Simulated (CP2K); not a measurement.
# AlGeH4Cl (SMILES [Cl][AlH][GeH3]): BLYP-D3(BJ)/DZVP-MOLOPT-SR-GTH (core potential)

What is the energy change on altering one bond length of AlGeH4Cl at BLYP-D3(BJ)/DZVP-MOLOPT-SR-GTH (core potential)? 

Program for the calculation: CP2K 2026.2.

## (1) The system as given

The species is AlGeH4Cl (7 atoms), meant as a singlet with charge 0. As SMILES, `[Cl][AlH][GeH3]`. The shape is that of a PBE0-D4/def2-TZVP optimisation.

Bond lengths: Cl1–Al2 2.102 Å, Al2–Ge3 2.467 Å, Al2–H4 1.580 Å, Ge3–H5 1.540 Å, Ge3–H6 1.540 Å, Ge3–H7 1.540 Å. Angles: Cl1–Al2–Ge3 116.8°, Cl1–Al2–H4 116.5°, Ge3–Al2–H4 126.7°, Al2–Ge3–H5 111.0°, Al2–Ge3–H6 111.0°, Al2–Ge3–H7 112.3°, H5–Ge3–H6 107.2°, H5–Ge3–H7 107.6°, H6–Ge3–H7 107.6°.

## (2) The energy at BLYP-D3(BJ)/DZVP-MOLOPT-SR-GTH (core potential)

molecule.inp reads:

```
&GLOBAL
  PROJECT molecule
  RUN_TYPE ENERGY
  PRINT_LEVEL MEDIUM
&END

&FORCE_EVAL
  METHOD QUICKSTEP
  &DFT
    BASIS_SET_FILE_NAME BASIS_MOLOPT
    POTENTIAL_FILE_NAME GTH_POTENTIALS
    &QS
      METHOD GPW
      EPS_DEFAULT 1.0E-10
    &END
    &MGRID
      CUTOFF 400
      REL_CUTOFF 50
      NGRIDS 4
    &END
    &POISSON
      PERIODIC NONE
      POISSON_SOLVER MULTIPOLE
    &END
    &SCF
      SCF_GUESS ATOMIC
      EPS_SCF 1.0E-06
      MAX_SCF 100
      ADDED_MOS 3
      &DIAGONALIZATION
        ALGORITHM STANDARD
      &END
      &MIXING
        METHOD PULAY_MIXING
        ALPHA 0.2
        NBUFFER 8
      &END
    &END
    &XC
      &XC_FUNCTIONAL BLYP
      &END
      &VDW_POTENTIAL
        POTENTIAL_TYPE PAIR_POTENTIAL
        &PAIR_POTENTIAL
          TYPE DFTD3(BJ)
          PARAMETER_FILE_NAME dftd3.dat
          REFERENCE_FUNCTIONAL BLYP
          R_CUTOFF 15
        &END
      &END
    &END
    &PRINT
      &MOMENTS
        PERIODIC F
        REFERENCE COM
        MAX_MOMENT 1
      &END
      &MO ON
        ENERGIES T
        OCCUPATION_NUMBERS T
        NDIGITS 6
        &EACH
          QS_SCF 0
        &END
        ADD_LAST NUMERIC
      &END
      &HIRSHFELD OFF
      &END
    &END
  &END
  &SUBSYS
    &CELL
      ABC 11.5 11.6 9.4
      PERIODIC NONE
    &END
    &COORD
      UNIT bohr
      Cl    -4.7229925    -2.8859897    -0.2398062
      Al    -0.8038895    -2.4844229     0.2730654
      Ge     0.9469418     1.8137591    -0.1763114
      H      0.7171511    -4.9737592     0.9070685
      H      0.4265112     2.8771080    -2.8344002
      H     -0.2721206     3.6403684     1.7325009
      H      3.8242388     1.8846239     0.2515225
    &END
    &TOPOLOGY
      &CENTER_COORDINATES
      &END
    &END
    &KIND Cl
      BASIS_SET DZVP-MOLOPT-SR-GTH-q7
      POTENTIAL GTH-BLYP-q7
    &END
    &KIND Al
      BASIS_SET DZVP-MOLOPT-SR-GTH-q3
      POTENTIAL GTH-BLYP-q3
    &END
    &KIND Ge
      BASIS_SET DZVP-MOLOPT-SR-GTH-q4
      POTENTIAL GTH-BLYP-q4
    &END
    &KIND H
      BASIS_SET DZVP-MOLOPT-SR-GTH-q1
      POTENTIAL GTH-BLYP-q1
    &END
  &END
&END
```

Launch:

```bash
OMP_NUM_THREADS=1 cp2k.psmp molecule.inp > molecule.out
```

Output:

```text
CP2K| version string:                                       CP2K version 2026.2
 CP2K| Input file name                                              molecule.inp

 GLOBAL| Basis set file name                                        BASIS_MOLOPT
 GLOBAL| Potential file name                                      GTH_POTENTIALS
 GLOBAL| Coordinate file name                                      __STD_INPUT__
 GLOBAL| Method name                                                        CP2K
 GLOBAL| Project name                                                   molecule
 GLOBAL| Run type                                                         ENERGY
 GLOBAL| FFT library                                                       FFTW3
 GLOBAL| Diagonalization library                                       ScaLAPACK
 GLOBAL| Global print level                                               MEDIUM
 GLOBAL| Total number of message passing processes                             1
 GLOBAL| Number of threads for this process                                    1
 GLOBAL| CPU model name                                                  UNKNOWN

 CELL| Volume [angstrom^3]:                                          1253.960000
 CELL| Vector a [angstrom]:      11.500     0.000     0.000   |a| =    11.500000
 CELL| Vector b [angstrom]:       0.000    11.600     0.000   |b| =    11.600000
 CELL| Vector c [angstrom]:       0.000     0.000     9.400   |c| =     9.400000
 CELL| Angle (b,c), alpha [degree]:                                    90.000000
 CELL| Angle (a,c), beta  [degree]:                                    90.000000
 CELL| Angle (a,b), gamma [degree]:                                    90.000000
 CELL| Numerically orthorhombic:                                             YES
 CELL| Periodicity                                                          NONE

 GENERATE|  Preliminary Number of Bonds generated:                             0
 GENERATE|  Achieved consistency in connectivity generation.

 PW_GRID| Information for grid number                                          1
 PW_GRID| Cutoff [a.u.]                                                     23.7
 PW_GRID| spherical cutoff:                                                   NO
 PW_GRID|   Bounds   1              0      49                Points:          50
 PW_GRID|   Bounds   2              0      49                Points:          50
 PW_GRID|   Bounds   3              0      49                Points:          50
 PW_GRID| Volume element (a.u.^3)  0.6770E-01     Volume (a.u.^3)      8462.1416
 PW_GRID| Grid span                                                    HALFSPACE

 DFT| Spin restricted Kohn-Sham (RKS) calculation                            RKS
 DFT| Multiplicity                                                             1
 DFT| Number of spin states                                                    1
 DFT| Charge                                                                   0
 DFT| Self-interaction correction (SIC)                                       NO
 DFT| Cutoffs: density                                              1.000000E-10
 DFT|          gradient                                             1.000000E-10
 DFT|          tau                                                  1.000000E-10
 DFT|          cutoff_smoothing_range                               0.000000E+00
 DFT| XC density smoothing                                                  NONE
 DFT| XC derivatives                                                          PW

 FUNCTIONAL| BECKE88:
 FUNCTIONAL| LYP:

 vdW POTENTIAL|                                                   Pair Potential
 vdW POTENTIAL|          DFT-D3 (Version 3.1)
 vdW POTENTIAL|          Potential Form: S. Grimme et al, JCP 132: 154104 (2010)
 vdW POTENTIAL|          BJ Damping: S. Grimme et al, JCC 32: 1456 (2011)
 vdW POTENTIAL|          Cutoff Radius [Bohr]:                             28.35
 vdW POTENTIAL|          s6 Scaling Factor:                               1.0000
 vdW POTENTIAL|          a1 Damping Factor:                               0.4298
 vdW POTENTIAL|          s8 Scaling Factor:                               2.6996
 vdW POTENTIAL|          a2 Damping Factor:                               4.2359
 vdW POTENTIAL|          Cutoff for CN calculation:                   0.1000E-05

 QS| Method:                                                                 GPW
 QS| Density plane wave grid type                        NON-SPHERICAL FULLSPACE
 QS| Number of grid levels:                                                    4
 QS| Density cutoff [a.u.]:                                                200.0
 QS| Multi grid cutoff [a.u.]: 1) grid level                               200.0
 QS|                           2) grid level                                66.7
 QS|                           3) grid level                                22.2
 QS|                           4) grid level                                 7.4
 QS| Grid level progression factor:                                          3.0
 QS| Relative density cutoff [a.u.]:                                        25.0
 QS| Interaction thresholds: eps_pgf_orb:                                1.0E-05
 QS|                         eps_filter_matrix:                          0.0E+00
 QS|                         eps_core_charge:                            1.0E-12
 QS|                         eps_rho_gspace:                             1.0E-10
 QS|                         eps_rho_rspace:                             1.0E-10
 QS|                         eps_gvg_rspace:                             1.0E-05
[... 162 lines left out ...]
  Step     Update method      Time    Convergence         Total energy    Change
[... 1 line left out ...]
  Decoupling Energy:                                              -0.0000322319
[... 1 line left out ...]
  Decoupling Energy:                                              -0.0000481001
[... 1 line left out ...]
  Decoupling Energy:                                              -0.0000767371
[... 1 line left out ...]
  Decoupling Energy:                                              -0.0000778518
[... 1 line left out ...]
  Decoupling Energy:                                              -0.0000766907
[... 1 line left out ...]
  Decoupling Energy:                                              -0.0000759770
[... 1 line left out ...]
  Decoupling Energy:                                              -0.0000752867
[... 1 line left out ...]
  Decoupling Energy:                                              -0.0000747906
[... 1 line left out ...]
  Decoupling Energy:                                              -0.0000745695
[... 1 line left out ...]
  Decoupling Energy:                                              -0.0000745158
[... 1 line left out ...]
  Decoupling Energy:                                              -0.0000745087
[... 1 line left out ...]
  Decoupling Energy:                                              -0.0000744919
[... 1 line left out ...]
  Decoupling Energy:                                              -0.0000744792
[... 1 line left out ...]
  Decoupling Energy:                                              -0.0000744779
[... 1 line left out ...]
  Decoupling Energy:                                              -0.0000744745
[... 2 lines left out ...]
  *** SCF run converged in    15 steps ***

  Electronic density on regular grids:        -18.0000000000        0.0000000000
  Core density on regular grids:               17.9999999970       -0.0000000030
  Total charge density on r-space grids:       -0.0000000030
  Total charge density g-space grids:          -0.0000000030

  Overlap energy of the core charge distribution:               0.00000179540471
  Self energy of the core charge distribution:                -53.35592366902855
  Core Hamiltonian energy:                                     12.92123489443164
  Hartree energy:                                              23.36213487652822
  Exchange-correlation energy:                                 -6.16550704615736
  Dispersion energy:                                           -0.01147429869377

  Total energy:                                               -23.24953344751511

 MO| EIGENVALUES AND OCCUPATION NUMBERS
 MO|
 MO|  Index      Eigenvalue [a.u.]        Eigenvalue [eV]             Occupation
 MO|      1              -0.729450             -19.849335               2.000000
 MO|      2              -0.494804             -13.464310               2.000000
 MO|      3              -0.374682             -10.195612               2.000000
[... 8 lines of this table left out ...]
 MO|     12               0.004685               0.127475               0.000000
 MO| Sum:                                                              18.000000
 MO| E(Fermi):           -0.230198 a.u.         -6.264002 eV
 MO| Band gap:            0.148674 a.u.          4.045635 eV

 !-----------------------------------------------------------------------------!
                     Mulliken Population Analysis

 #  Atom  Element  Kind  Atomic population                           Net charge
       1     Cl       1          7.288379                             -0.288379
       2     Al       2          2.728734                              0.271266
       3     Ge       3          4.196486                             -0.196486
       4     H        4          0.952173                              0.047827
       5     H        4          0.943709                              0.056291
       6     H        4          0.943763                              0.056237
       7     H        4          0.946756                              0.053244
 # Total charge                             18.000000                 -0.000000

 !-----------------------------------------------------------------------------!

 ELECTRIC/MAGNETIC MOMENTS
  Reference Point [Bohr]             10.48417144     11.38165783      9.33285216
  Charges
    Electronic=    -18.00000000    Core=    18.00000000    Total=    -0.00000000
  Dipoles are based on the traditional operator.
  Dipole moment [Debye]
    X=  0.1320266E+01 Y=  0.2355141E+00 Z=  0.1517423E+00  Total=      1.3496645

 ENERGY| Total FORCE_EVAL ( QS ) energy [hartree]            -23.249533447515113

 MEMORY| Estimated peak process memory [MiB]                                1701

 -------------------------------------------------------------------------------
 ----                             MULTIGRID INFO                            ----
 -------------------------------------------------------------------------------
 count for grid        1:           8397          cutoff [a.u.]          200.00
 count for grid        2:           8057          cutoff [a.u.]           66.67
 count for grid        3:           5515          cutoff [a.u.]           22.22
 count for grid        4:           1327          cutoff [a.u.]            7.41
 total gridlevel count  :          23296

 -------------------------------------------------------------------------------
 -                                                                             -
 -                                T I M I N G                                  -
 -                                                                             -
 -------------------------------------------------------------------------------
 SUBROUTINE                       CALLS  ASD         SELF TIME        TOTAL TIME
                                MAXIMUM       AVERAGE  MAXIMUM  AVERAGE  MAXIMUM
 CP2K                                 1  1.0    0.089    0.089   25.139   25.139
 qs_energies                          1  2.0    0.000    0.000   24.401   24.401
 scf_env_do_scf                       1  3.0    0.000    0.000   23.706   23.706
 scf_env_do_scf_inner_loop           15  4.0    0.001    0.001   23.706   23.706
 fft_wrap_pw1pw2                    275 10.1    0.005    0.005   17.887   17.887
 qs_ks_update_qs_env                 15  5.0    0.000    0.000   17.664   17.664
 rebuild_ks_matrix                   15  6.0    0.000    0.000   17.663   17.663
 qs_ks_build_kohn_sham_matrix        15  7.0    0.002    0.002   17.663   17.663
 fft_wrap_pw1pw2_200                182 11.4    1.573    1.573   17.444   17.444
 qs_vxc_create                       15  8.0    0.000    0.000   13.089   13.089
 xc_vxc_pw_create                    15  9.0    0.174    0.174   13.089   13.089
 fft3d_s                            276 12.0   10.065   10.065   10.077   10.077
 xc_pw_derive                        90 11.0    0.001    0.001    9.474    9.474
 xc_pw_divergence                    15 10.0    0.000    0.000    7.001    7.001
 xc_rho_set_and_dset_create          15 10.0    0.562    0.562    5.856    5.856
 -------------------------------------------------------------------------------

 -------------------------------------------------------------------------------
```

Run time: 26 s. Hardware: 1 thread of Arm Neoverse V1, shared host; peak memory 1.7 GiB.

(Continued in part 2 of 2.)
